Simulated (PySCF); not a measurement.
**C₂H₁₀BOP: core binding energies at several levels of theory**

Aim: compute the core binding energies of C₂H₁₀BOP (`C[O+](C)[BH2-]P`) at several levels, and see how far they spread and what each costs.

Programs: PySCF 2.14.0, with density-fitted response routines of our own. Each step states its level of theory. These are calculated values for one molecule in the gas phase, unless marked as measured. Atoms count from 0, in the outputs and in this text.

## Step 1: Starting geometry

15 atoms, charge 0, multiplicity 1; geometry from: PBE0-D3(BJ)/def2-SVP.

Bonds of the start (Å): C0–O1 1.42, O1–C2 1.43, O1–B3 1.65, B3–P4 1.97, C0–H5 1.10, C0–H6 1.09, C0–H7 1.10, C2–H8 1.10, C2–H9 1.10, C2–H10 1.10, B3–H11 1.22, B3–H12 1.22, P4–H13 1.43, P4–H14 1.42.

## Step 2: X-ray photoelectron lines: SCAN, X2C

The job: settings as JSON, then the geometry in Å.

```
{"job": {"kind": "xps"}, "charge": 0, "multiplicity": 1}
C     -1.624458    -0.789856    -0.196706
O     -0.501390     0.044021    -0.455416
C     -0.795966     1.434947    -0.347002
B      0.882870    -0.450961     0.295989
P      2.348891     0.499613    -0.606557
H     -1.933092    -0.696217     0.857077
H     -1.313199    -1.819325    -0.400441
H     -2.445898    -0.494837    -0.865206
H     -1.089905     1.677419     0.686783
H     -1.604588     1.680124    -1.049925
H      0.120634     1.972926    -0.618206
H      0.734679    -0.081660     1.452834
H      0.844712    -1.655376     0.137624
H      2.962385    -0.578401    -1.310182
H      3.268344     0.476243     0.481171
```

Method: delta-SCF UKS SCAN, pcX-2 on the ionised atom, pcseg-1 elsewhere, spin-free X2C.

The run is started by

```sh
$ OMP_NUM_THREADS=1 python probes_run.py task.json out
```

This one command runs all jobs of the session in turn.

Standard output:

```text
ground state, core basis on atom 0 (C), 155 functions
  cycle   1  E = -524.29500374  |g| = 3.76e-01
  cycle   2  E = -524.27901660  |g| = 4.74e-01
  cycle   3  E = -524.33505137  |g| = 1.22e-01
  cycle   4  E = -524.33797536  |g| = 3.26e-02
  cycle   5  E = -524.33820986  |g| = 8.93e-03
  cycle   6  E = -524.33823359  |g| = 2.04e-03
  cycle   7  E = -524.33823510  |g| = 6.50e-04
  cycle   8  E = -524.33823739  |g| = 1.72e-04
  E(ground) = -524.36726342 Eh
hole in C 1s of atom 0
  cycle   1  E = -513.01182795  |g| = 1.50e+00
  cycle   2  E = -510.28520232  |g| = 2.52e+00
  cycle   3  E = -513.22347127  |g| = 8.41e-01
  cycle   4  E = -513.48951124  |g| = 4.39e-01
  cycle   5  E = -513.55296881  |g| = 1.62e-01
  cycle   6  E = -513.56225644  |g| = 4.73e-02
  cycle   7  E = -513.56369683  |g| = 9.52e-03
  cycle   8  E = -513.56376993  |g| = 3.54e-03
  cycle   9  E = -513.56378195  |g| = 1.95e-03
  cycle  10  E = -513.56378537  |g| = 1.07e-03
  cycle  11  E = -513.56378731  |g| = 3.89e-04
  E(ion) = -513.59200510 Eh   <S^2> = 0.7745   hole on atom = 1.000   binding energy = 293.210 eV
ground state, core basis on atom 1 (O), 155 functions
  cycle   1  E = -524.36676013  |g| = 9.91e-02
  cycle   2  E = -524.36595941  |g| = 7.89e-02
  cycle   3  E = -524.36653689  |g| = 5.73e-02
  cycle   4  E = -524.36709545  |g| = 5.90e-03
  cycle   5  E = -524.36710286  |g| = 5.05e-04
  cycle   6  E = -524.36710266  |g| = 1.05e-04
  E(ground) = -524.39446429 Eh
hole in O 1s of atom 1
  cycle   1  E = -503.66925311  |g| = 2.23e+00
  cycle   2  E = -501.37116097  |g| = 2.76e+00
  cycle   3  E = -504.10038074  |g| = 8.48e-01
  cycle   4  E = -504.46086754  |g| = 2.71e-01
  cycle   5  E = -504.49231705  |g| = 1.18e-01
  cycle   6  E = -504.49916225  |g| = 2.66e-02
  cycle   7  E = -504.49963354  |g| = 8.82e-03
  cycle   8  E = -504.49967742  |g| = 1.71e-03
  cycle   9  E = -504.49967925  |g| = 4.72e-04
  E(ion) = -504.52733098 Eh   <S^2> = 0.7632   hole on atom = 1.000   binding energy = 540.612 eV
ground state, core basis on atom 3 (B), 155 functions
  cycle   1  E = -524.32830509  |g| = 9.29e-02
  cycle   2  E = -524.32565401  |g| = 1.46e-01
  cycle   3  E = -524.32949361  |g| = 1.67e-02
  cycle   4  E = -524.32952509  |g| = 9.32e-03
  cycle   5  E = -524.32955212  |g| = 9.53e-04
  cycle   6  E = -524.32955172  |g| = 1.55e-04
  E(ground) = -524.36089087 Eh
hole in B 1s of atom 3
  cycle   1  E = -516.74772499  |g| = 1.17e+00
  cycle   2  E = -515.04433213  |g| = 1.99e+00
  cycle   3  E = -517.04500681  |g| = 4.78e-01
  cycle   4  E = -517.13280398  |g| = 3.27e-01
  cycle   5  E = -517.17024289  |g| = 1.09e-01
  cycle   6  E = -517.17540794  |g| = 2.20e-02
  cycle   7  E = -517.17568817  |g| = 7.02e-03
  cycle   8  E = -517.17571937  |g| = 2.91e-03
  cycle   9  E = -517.17572407  |g| = 9.36e-04
  cycle  10  E = -517.17572520  |g| = 5.03e-04
  cycle  11  E = -517.17572654  |g| = 1.44e-04
  E(ion) = -517.20712781 Eh   <S^2> = 0.7736   hole on atom = 1.000   binding energy = 194.664 eV
ground state, core basis on atom 4 (P), 166 functions
  cycle   1  E = -524.45074167  |g| = 3.39e-01
  cycle   2  E = -524.45075019  |g| = 2.72e-02
  cycle   3  E = -524.45064139  |g| = 3.34e-02
  cycle   4  E = -524.45098908  |g| = 4.21e-03
  cycle   5  E = -524.45098889  |g| = 3.12e-03
  cycle   6  E = -524.45099177  |g| = 2.00e-04
  E(ground) = -524.45003563 Eh
hole in P 1s of atom 4
  cycle   1  E = -444.34097806  |g| = 4.72e+00
  cycle   2  E = -444.69260280  |g| = 2.08e+00
  cycle   3  E = -445.22002567  |g| = 7.04e-01
  cycle   4  E = -445.45410988  |g| = 2.42e-01
  cycle   5  E = -445.48726468  |g| = 4.96e-02
  cycle   6  E = -445.48818627  |g| = 2.35e-02
  cycle   7  E = -445.48837075  |g| = 1.26e-02
  cycle   8  E = -445.48842788  |g| = 3.71e-03
  cycle   9  E = -445.48843286  |g| = 1.21e-03
  cycle  10  E = -445.48843386  |g| = 2.11e-04
  E(ion) = -445.48858957 Eh   <S^2> = 0.7520   hole on atom = 1.000   binding energy = 2148.650 eV
hole in P 2p of atom 4
  cycle   1  E = -519.07763939  |g| = 1.39e+00
  cycle   2  E = -519.05652629  |g| = 1.12e+00
  cycle   3  E = -519.44090783  |g| = 2.04e-01
  cycle   4  E = -519.46332387  |g| = 7.67e-02
  cycle   5  E = -519.46636986  |g| = 2.59e-02
  cycle   6  E = -519.46661283  |g| = 1.32e-02
  cycle   7  E = -519.46667395  |g| = 6.46e-03
  cycle   8  E = -519.46669075  |g| = 1.51e-03
  cycle   9  E = -519.46669221  |g| = 8.36e-04
  cycle  10  E = -519.46669277  |g| = 2.33e-04
  E(ion) = -519.47645732 Eh   <S^2> = 0.7537   hole on atom = 1.002   binding energy = 135.338 eV
  2p3/2 = 135.115 eV   2p1/2 = 136.007 eV
```

It took 33 s on 1 thread of Arm Neoverse V1, shared host; peak memory 0.7 GiB.

The holes in one table. −ε is the ground-state orbital energy:

| hole | stands for | environment | ΔSCF (eV; 2p as the shell's mean) | −ε (eV) | ⟨S²⟩ |
| --- | --- | --- | --- | --- | --- |
| C1s on C0 | C0, C2 | methyl carbon bonded to O | 293.21 | 275.9 | 0.775 |
| O1s on O1 | O1 | donor oxygen of a Lewis adduct | 540.61 | 519.2 | 0.763 |
| B1s on B3 | B3 | boron bonded to O, P, 2 H | 194.66 | 179.4 | 0.774 |
| P1s on P4 | P4 | phosphorus bonded to B, 2 H | 2148.65 | 2091.4 | 0.752 |
| P2p on P4 | P4 | phosphorus bonded to B, 2 H | 135.41 | 124.4 | 0.754 |

Each hole run stands for the others of its class of like atoms.

With the spin-orbit splitting: P4 2p3/2 135.11, 2p1/2 136.01 eV. The table gives each 2p level as the mean over the whole 2p shell (two parts 2p3/2, one part 2p1/2), which differs a little from the single hole in the log.

## Step 3: X-ray photoelectron lines: B3LYP, X2C

The job, as its differences from that of step 2:

```diff
@@ -1,2 +1,2 @@
-{"job": {"kind": "xps"}, "charge": 0, "multiplicity": 1}
+{"job": {"kind": "xps", "xc": "B3LYP"}, "charge": 0, "multiplicity": 1}
 C     -1.624458    -0.789856    -0.196706
```

With the program's defaults for keys left out, this is: delta-SCF UKS B3LYP, pcX-2 on the ionised atom, pcseg-1 elsewhere, spin-free X2C.

Standard output:

```text
ground state, core basis on atom 0 (C), 155 functions
  cycle   1  E = -524.41288069  |g| = 3.47e-01
  cycle   2  E = -524.40469188  |g| = 4.24e-01
  cycle   3  E = -524.44468885  |g| = 9.27e-02
  cycle   4  E = -524.44623430  |g| = 2.40e-02
  cycle   5  E = -524.44638522  |g| = 5.74e-03
  cycle   6  E = -524.44639482  |g| = 1.16e-03
  cycle   7  E = -524.44639651  |g| = 2.56e-04
  E(ground) = -524.44625669 Eh
hole in C 1s of atom 0
  cycle   1  E = -513.12185658  |g| = 1.50e+00
  cycle   2  E = -510.71787023  |g| = 2.41e+00
  cycle   3  E = -513.36092834  |g| = 8.03e-01
  cycle   4  E = -513.61199899  |g| = 3.75e-01
  cycle   5  E = -513.66148734  |g| = 1.25e-01
  cycle   6  E = -513.66703028  |g| = 3.11e-02
  cycle   7  E = -513.66767653  |g| = 4.69e-03
  cycle   8  E = -513.66769361  |g| = 1.28e-03
  cycle   9  E = -513.66769608  |g| = 7.64e-04
  cycle  10  E = -513.66769667  |g| = 3.59e-04
  E(ion) = -513.66758677 Eh   <S^2> = 0.7618   hole on atom = 1.000   binding energy = 293.303 eV
ground state, core basis on atom 1 (O), 155 functions
  cycle   1  E = -524.47365387  |g| = 6.86e-02
  cycle   2  E = -524.47337844  |g| = 5.01e-02
  cycle   3  E = -524.47361162  |g| = 3.45e-02
  cycle   4  E = -524.47380892  |g| = 1.58e-03
  cycle   5  E = -524.47380759  |g| = 2.71e-04
  E(ground) = -524.47356741 Eh
hole in O 1s of atom 1
  cycle   1  E = -503.79015076  |g| = 2.25e+00
  cycle   2  E = -501.70319321  |g| = 2.72e+00
  cycle   3  E = -504.29408530  |g| = 7.59e-01
  cycle   4  E = -504.59280319  |g| = 2.19e-01
  cycle   5  E = -504.61344747  |g| = 8.37e-02
  cycle   6  E = -504.61632227  |g| = 1.19e-02
  cycle   7  E = -504.61641284  |g| = 4.84e-03
  cycle   8  E = -504.61642764  |g| = 8.26e-04
  cycle   9  E = -504.61642832  |g| = 3.04e-04
  E(ion) = -504.61617204 Eh   <S^2> = 0.7577   hole on atom = 1.000   binding energy = 540.347 eV
ground state, core basis on atom 3 (B), 155 functions
  cycle   1  E = -524.43926378  |g| = 6.17e-02
  cycle   2  E = -524.43845692  |g| = 8.65e-02
  cycle   3  E = -524.43975415  |g| = 9.60e-03
  cycle   4  E = -524.43976831  |g| = 3.89e-03
  cycle   5  E = -524.43977206  |g| = 3.90e-04
  E(ground) = -524.43970451 Eh
hole in B 1s of atom 3
  cycle   1  E = -516.84200721  |g| = 1.18e+00
  cycle   2  E = -515.60311760  |g| = 1.83e+00
  cycle   3  E = -517.19871449  |g| = 3.64e-01
  cycle   4  E = -517.25601936  |g| = 2.24e-01
  cycle   5  E = -517.27386647  |g| = 8.16e-02
  cycle   6  E = -517.27653243  |g| = 1.37e-02
  cycle   7  E = -517.27664838  |g| = 3.02e-03
  cycle   8  E = -517.27665702  |g| = 1.23e-03
  cycle   9  E = -517.27665791  |g| = 5.07e-04
  cycle  10  E = -517.27665908  |g| = 2.33e-04
  E(ion) = -517.27659600 Eh   <S^2> = 0.7612   hole on atom = 1.000   binding energy = 194.918 eV
ground state, core basis on atom 4 (P), 166 functions
  cycle   1  E = -524.53993305  |g| = 1.93e-01
  cycle   2  E = -524.54004453  |g| = 3.48e-02
  cycle   3  E = -524.54008096  |g| = 1.98e-02
  cycle   4  E = -524.54013354  |g| = 6.46e-03
  cycle   5  E = -524.54014227  |g| = 1.18e-03
  cycle   6  E = -524.54014204  |g| = 1.50e-04
  E(ground) = -524.54012210 Eh
hole in P 1s of atom 4
  cycle   1  E = -444.50148042  |g| = 4.76e+00
  cycle   2  E = -444.93130720  |g| = 2.04e+00
  cycle   3  E = -445.47079353  |g| = 5.91e-01
  cycle   4  E = -445.62168388  |g| = 1.88e-01
  cycle   5  E = -445.64199329  |g| = 2.50e-02
  cycle   6  E = -445.64224871  |g| = 1.04e-02
  cycle   7  E = -445.64229189  |g| = 3.96e-03
  cycle   8  E = -445.64229760  |g| = 7.65e-04
  cycle   9  E = -445.64229834  |g| = 2.43e-04
  E(ion) = -445.64227446 Eh   <S^2> = 0.7517   hole on atom = 1.000   binding energy = 2146.920 eV
hole in P 2p of atom 4
  cycle   1  E = -519.19258060  |g| = 1.37e+00
  cycle   2  E = -519.23597024  |g| = 1.05e+00
  cycle   3  E = -519.56121272  |g| = 1.34e-01
  cycle   4  E = -519.57100025  |g| = 5.30e-02
  cycle   5  E = -519.57252920  |g| = 1.21e-02
  cycle   6  E = -519.57259302  |g| = 3.33e-03
  cycle   7  E = -519.57259777  |g| = 1.07e-03
  cycle   8  E = -519.57259838  |g| = 4.21e-04
  E(ion) = -519.57256306 Eh   <S^2> = 0.7522   hole on atom = 1.002   binding energy = 135.174 eV
  2p3/2 = 134.949 eV   2p1/2 = 135.835 eV
```

It took 37 s on 1 thread of Arm Neoverse V1, shared host; peak memory 0.72 GiB.

Binding energies by hole, beside the orbital energy of the ground state; the difference holds orbital relaxation and, for a density functional, its self-interaction error:

| hole | stands for | environment | ΔSCF (eV; 2p as the shell's mean) | −ε (eV) | ⟨S²⟩ |
| --- | --- | --- | --- | --- | --- |
| C1s on C0 | C0, C2 | methyl carbon bonded to O | 293.30 | 279.3 | 0.762 |
| O1s on O1 | O1 | donor oxygen of a Lewis adduct | 540.35 | 523.4 | 0.758 |
| B1s on B3 | B3 | boron bonded to O, P, 2 H | 194.92 | 183.0 | 0.761 |
| P1s on P4 | P4 | phosphorus bonded to B, 2 H | 2146.92 | 2100.9 | 0.752 |
| P2p on P4 | P4 | phosphorus bonded to B, 2 H | 135.24 | 126.6 | 0.752 |

Each hole run stands for the others of its class of like atoms.

With the spin-orbit splitting: P4 2p3/2 134.95, 2p1/2 135.84 eV. The table gives each 2p level as the mean over the whole 2p shell (two parts 2p3/2, one part 2p1/2), which differs a little from the single hole in the log.

## Step 4: X-ray photoelectron lines: PBE0, X2C

The job, as its differences from that of step 3:

```diff
@@ -1,2 +1,2 @@
-{"job": {"kind": "xps", "xc": "B3LYP"}, "charge": 0, "multiplicity": 1}
+{"job": {"kind": "xps", "xc": "PBE0"}, "charge": 0, "multiplicity": 1}
 C     -1.624458    -0.789856    -0.196706
```

With the program's defaults for keys left out, this is: delta-SCF UKS PBE0, pcX-2 on the ionised atom, pcseg-1 elsewhere, spin-free X2C.

Standard output:

```text
ground state, core basis on atom 0 (C), 155 functions
  cycle   1  E = -524.03250846  |g| = 3.06e-01
  cycle   2  E = -524.03444002  |g| = 3.25e-01
  cycle   3  E = -524.05880333  |g| = 7.95e-02
  cycle   4  E = -524.05991203  |g| = 2.22e-02
  cycle   5  E = -524.06003383  |g| = 4.53e-03
  cycle   6  E = -524.06004041  |g| = 9.50e-04
  cycle   7  E = -524.06004016  |g| = 2.13e-04
  E(ground) = -524.05993991 Eh
hole in C 1s of atom 0
  cycle   1  E = -512.75809926  |g| = 1.50e+00
  cycle   2  E = -510.55242075  |g| = 2.29e+00
  cycle   3  E = -513.00014123  |g| = 7.94e-01
  cycle   4  E = -513.25387367  |g| = 3.43e-01
  cycle   5  E = -513.29713567  |g| = 1.19e-01
  cycle   6  E = -513.30226683  |g| = 2.70e-02
  cycle   7  E = -513.30274751  |g| = 4.82e-03
  cycle   8  E = -513.30276662  |g| = 1.43e-03
  cycle   9  E = -513.30276943  |g| = 8.35e-04
  cycle  10  E = -513.30277021  |g| = 3.84e-04
  E(ion) = -513.30268402 Eh   <S^2> = 0.7654   hole on atom = 1.000   binding energy = 292.720 eV
ground state, core basis on atom 1 (O), 155 functions
  cycle   1  E = -524.08842279  |g| = 9.16e-02
  cycle   2  E = -524.08821560  |g| = 4.57e-02
  cycle   3  E = -524.08824790  |g| = 4.44e-02
  cycle   4  E = -524.08857890  |g| = 1.55e-03
  cycle   5  E = -524.08857949  |g| = 3.05e-04
  E(ground) = -524.08836584 Eh
hole in O 1s of atom 1
  cycle   1  E = -503.41634275  |g| = 2.24e+00
  cycle   2  E = -501.60293030  |g| = 2.61e+00
  cycle   3  E = -503.96682795  |g| = 7.08e-01
  cycle   4  E = -504.22668927  |g| = 1.93e-01
  cycle   5  E = -504.24341351  |g| = 7.09e-02
  cycle   6  E = -504.24548942  |g| = 1.05e-02
  cycle   7  E = -504.24555965  |g| = 4.28e-03
  cycle   8  E = -504.24557246  |g| = 8.53e-04
  cycle   9  E = -504.24557234  |g| = 3.15e-04
  E(ion) = -504.24531801 Eh   <S^2> = 0.7592   hole on atom = 1.000   binding energy = 539.957 eV
ground state, core basis on atom 3 (B), 155 functions
  cycle   1  E = -524.05294533  |g| = 7.25e-02
  cycle   2  E = -524.05216977  |g| = 8.79e-02
  cycle   3  E = -524.05349788  |g| = 1.39e-02
  cycle   4  E = -524.05352942  |g| = 3.62e-03
  cycle   5  E = -524.05353428  |g| = 3.38e-04
  E(ground) = -524.05348075 Eh
hole in B 1s of atom 3
  cycle   1  E = -516.47996983  |g| = 1.18e+00
  cycle   2  E = -515.55328486  |g| = 1.65e+00
  cycle   3  E = -516.84708461  |g| = 3.31e-01
  cycle   4  E = -516.90070206  |g| = 1.68e-01
  cycle   5  E = -516.91091435  |g| = 7.02e-02
  cycle   6  E = -516.91282918  |g| = 1.11e-02
  cycle   7  E = -516.91291010  |g| = 2.76e-03
  cycle   8  E = -516.91291865  |g| = 1.28e-03
  cycle   9  E = -516.91292061  |g| = 5.42e-04
  cycle  10  E = -516.91292144  |g| = 2.50e-04
  E(ion) = -516.91287572 Eh   <S^2> = 0.7671   hole on atom = 1.000   binding energy = 194.306 eV
ground state, core basis on atom 4 (P), 166 functions
  cycle   1  E = -524.15371205  |g| = 2.42e-01
  cycle   2  E = -524.15379099  |g| = 2.49e-02
  cycle   3  E = -524.15380187  |g| = 1.59e-02
  cycle   4  E = -524.15383393  |g| = 5.47e-03
  cycle   5  E = -524.15383867  |g| = 6.48e-04
  cycle   6  E = -524.15383816  |g| = 8.61e-05
  E(ground) = -524.15385847 Eh
hole in P 1s of atom 4
  cycle   1  E = -444.14153033  |g| = 4.76e+00
  cycle   2  E = -444.67688072  |g| = 1.91e+00
  cycle   3  E = -445.15713177  |g| = 5.09e-01
  cycle   4  E = -445.26845565  |g| = 1.55e-01
  cycle   5  E = -445.28223198  |g| = 2.04e-02
  cycle   6  E = -445.28240575  |g| = 7.83e-03
  cycle   7  E = -445.28242939  |g| = 3.08e-03
  cycle   8  E = -445.28243268  |g| = 5.97e-04
  cycle   9  E = -445.28243290  |g| = 2.30e-04
  E(ion) = -445.28244745 Eh   <S^2> = 0.7518   hole on atom = 1.000   binding energy = 2146.200 eV
hole in P 2p of atom 4
  cycle   1  E = -518.81543576  |g| = 1.36e+00
  cycle   2  E = -518.91263980  |g| = 9.72e-01
  cycle   3  E = -519.18648507  |g| = 1.17e-01
  cycle   4  E = -519.19396730  |g| = 4.57e-02
  cycle   5  E = -519.19509521  |g| = 1.01e-02
  cycle   6  E = -519.19513924  |g| = 2.89e-03
  cycle   7  E = -519.19514248  |g| = 1.02e-03
  cycle   8  E = -519.19514310  |g| = 3.87e-04
  E(ion) = -519.19514350 Eh   <S^2> = 0.7526   hole on atom = 1.002   binding energy = 134.934 eV
  2p3/2 = 134.706 eV   2p1/2 = 135.589 eV
```

Run time: 36 s. Hardware: 1 thread of Arm Neoverse V1, shared host; peak memory 0.72 GiB.

The holes in one table. −ε is the ground-state orbital energy:

| hole | stands for | environment | ΔSCF (eV; 2p as the shell's mean) | −ε (eV) | ⟨S²⟩ |
| --- | --- | --- | --- | --- | --- |
| C1s on C0 | C0, C2 | methyl carbon bonded to O | 292.72 | 280.6 | 0.765 |
| O1s on O1 | O1 | donor oxygen of a Lewis adduct | 539.96 | 525.7 | 0.759 |
| B1s on B3 | B3 | boron bonded to O, P, 2 H | 194.31 | 184.0 | 0.767 |
| P1s on P4 | P4 | phosphorus bonded to B, 2 H | 2146.20 | 2105.1 | 0.752 |
| P2p on P4 | P4 | phosphorus bonded to B, 2 H | 135.00 | 127.6 | 0.753 |

Each hole run stands for the others of its class of like atoms.

With the spin-orbit splitting: P4 2p3/2 134.71, 2p1/2 135.59 eV. The table gives each 2p level as the mean over the whole 2p shell (two parts 2p3/2, one part 2p1/2), which differs a little from the single hole in the log.

[end of part 1 of 3]
